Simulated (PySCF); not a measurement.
# C₇H₁₀N₂: magnetic properties

Programs: PySCF 2.14.0, with routines of our own; each step states its level. All values are computed. Atoms count from 0.

## 1. The system as given

19 atoms, charge 0, multiplicity 1; geometry from: GFN2-xTB.

## 2. Magnetic properties: GIAO B97-2/pcSseg-1

The job: settings as JSON, then the geometry in Å.

```
{"job": {"kind": "mag", "xc": "B97-2", "basis": "pcSseg-1", "isotopologues": 0}, "charge": 0, "multiplicity": 1}
C      2.688034    -1.272405     0.292376
C      1.445441    -0.997028    -0.074463
N      0.878370     0.262581     0.054812
N      1.578127     1.277485     0.577280
C      0.781078     2.320587     0.560483
C     -0.469145     1.990073     0.013396
C     -0.377851     0.655161    -0.307501
C     -1.408506    -0.249078    -0.889562
C     -2.124604    -1.055049     0.197845
H      3.097269    -2.259047     0.179364
H      3.313929    -0.507553     0.715451
H      0.787867    -1.739367    -0.502043
H      1.118884     3.266608     0.934531
H     -1.311396     2.635580    -0.128440
H     -2.139329     0.364917    -1.419191
H     -0.954933    -0.927507    -1.616394
H     -2.876925    -1.701942    -0.247225
H     -1.420474    -1.670904     0.753251
H     -2.615640    -0.383860     0.898567
```

With the program's defaults for keys left out, this is: GIAO B97-2/pcSseg-1 magnetisability, rotational g tensor and spin-rotation constants, non-relativistic, gas phase.

Run with:

```sh
$ OMP_NUM_THREADS=1 python excited_run.py task.json out
```

This one command runs all jobs of the session in turn.

Q: Estimate the wall time and peak memory of this first job on 1 thread of Arm Neoverse V1, shared host.

About 47 s, with a peak of 0.97 GiB.
